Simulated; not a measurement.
**K+ with C2H3N: structure and interaction energy**

The task here is to estimate one member of a computed series from the others.

Computed with an electronic-structure code, Gaussian basis. Level: PBE0-D4 structure, single points in def2-TZVPPD.

Levels: PBE-D4, revPBE-D4, BLYP-D4, r2SCAN-D4, B97M-V, PBE0-D4, B3LYP-D4, HSE06-D4, wB97X-V, wB97M-V, B2PLYP, Hartree-Fock, MP2, CCSD, CCSD(T). The reference is CCSD(T) extrapolated to the basis limit. For elements past Ar these valence bases correlate outer-core shells poorly and lack relativity, so that limit is rough.

Cores are frozen in the correlated methods. The outer core shell of Li, Na, Mg and K is correlated. B3LYP uses VWN-RPA correlation. B2PLYP carries no dispersion term here.

163 further runs of the same task are left out: 163 set aside as unsound or not needed.

### Where the work starts

The pair, from a GFN2-xTB docking trial: 7 atoms, charge 1, spin multiplicity 1.

Atoms are counted from 1 here; the program's logs count them from 0.

Bond lengths: K1–N4 2.463 Å, C2–C3 1.418 Å, C2–H5 1.090 Å, C2–H6 1.091 Å, C2–H7 1.090 Å, C3–N4 1.146 Å. Angles: C3–C2–H5 109.8°, C3–C2–H6 109.7°, C3–C2–H7 109.8°, H5–C2–H6 109.2°, H5–C2–H7 109.2°, H6–C2–H7 109.2°, C2–C3–N4 179.7°, K1–N4–C3 179.7°.

As a file:

```xyz
7
charge 1, multiplicity 1
K     0.50830   -0.05320   -3.86410
C    -0.14700    0.01760    1.11910
C     0.03620   -0.01190   -0.28670
N     0.18490   -0.02940   -1.42260
H     0.42020   -0.79030    1.58170
H     0.20130    0.97200    1.51570
H    -1.20390   -0.10490    1.35690
```

Atoms 1 to 1 are fragment A (K+), the rest fragment B (C2H3N).

The first run:

File pre/in.yaml:

```yaml
crystal:
  periodic: [false, false, false]
  atoms:
    - {symbol: K, position_ang: [0.508300, -0.053200, -3.864100]}
    - {symbol: C, position_ang: [-0.147000, 0.017600, 1.119100]}
    - {symbol: C, position_ang: [0.036200, -0.011900, -0.286700]}
    - {symbol: N, position_ang: [0.184900, -0.029400, -1.422600]}
    - {symbol: H, position_ang: [0.420200, -0.790300, 1.581700]}
    - {symbol: H, position_ang: [0.201300, 0.972000, 1.515700]}
    - {symbol: H, position_ang: [-1.203900, -0.104900, 1.356900]}
basis:
  gaussian: {orbitals: def2-SVP}
total_charge: 1
hamiltonian: {xc: pbe, dispersion: d4}
relax: {f_tol: 0.03, max_steps: 250}
```

Started as:

```sh
$ dft run in.yaml --threads 2 --pin off --events-out ev --progress --plain --max-ram 5222MiB
```

Among the steps run: A first relaxation in a small basis; Relaxation at PBE0-D4; wB97X-V/def2-TZVPPD; wB97M-V/def2-TZVPPD; B2PLYP/def2-TZVPPD; B97M-V/def2-TZVPPD; CCSD(T)/def2-TZVPPD; MP2/def2-QZVPPD; Hartree-Fock/STO-3G; SPW92/def2-SVP; wB97M-V/def2-SVP; CCSD(T)/def2-SVP; Vibrations of the pair.

One of the session's tables, all rows but one given; the rest of the session is left out.

```
      method  interaction (kcal/mol)
      PBE-D4                  -25.04
   revPBE-D4                  -23.99
     BLYP-D4                  -24.90
   r2SCAN-D4                  -24.68
      B97M-V                  -24.79
     PBE0-D4                  -25.09
    B3LYP-D4                  -25.25
    HSE06-D4                  -25.08
     wB97X-V                  -24.72
     wB97M-V                  -24.70
      B2PLYP                  -24.20
Hartree-Fock                  -23.60
         MP2                  -23.66
        CCSD                       ?
     CCSD(T)                  -23.39
 CCSD(T)/CBS                  -24.43
```

Estimate the missing values for CCSD.

**Answer.** interaction (kcal/mol): -23.40. In the column «interaction (kcal/mol)» it lies between Hartree-Fock (-23.60) and CCSD(T) (-23.39).

Among the levels timed on like hardware and quicker than the yardstick, those that no quicker one beats, quickest first: PBE-D4 (5.5 s, -0.61 kcal/mol); revPBE-D4 (5.7 s, +0.45 kcal/mol); r2SCAN-D4 (10 s, -0.24 kcal/mol); B2PLYP (13 s, +0.24 kcal/mol).

B2PLYP reaches 0.24 kcal/mol from the reference in 13 s, where CCSD(T)/CBS took 2.1 min; the quickest level in the cost chart, PBE-D4, takes 5.5 s and misses by 0.61 kcal/mol.

To keep in mind: A lower arrangement may exist.

Hardware for the timed runs behind this: 2 threads of Arm Neoverse V2. The hosts were shared, and the program was a development build.
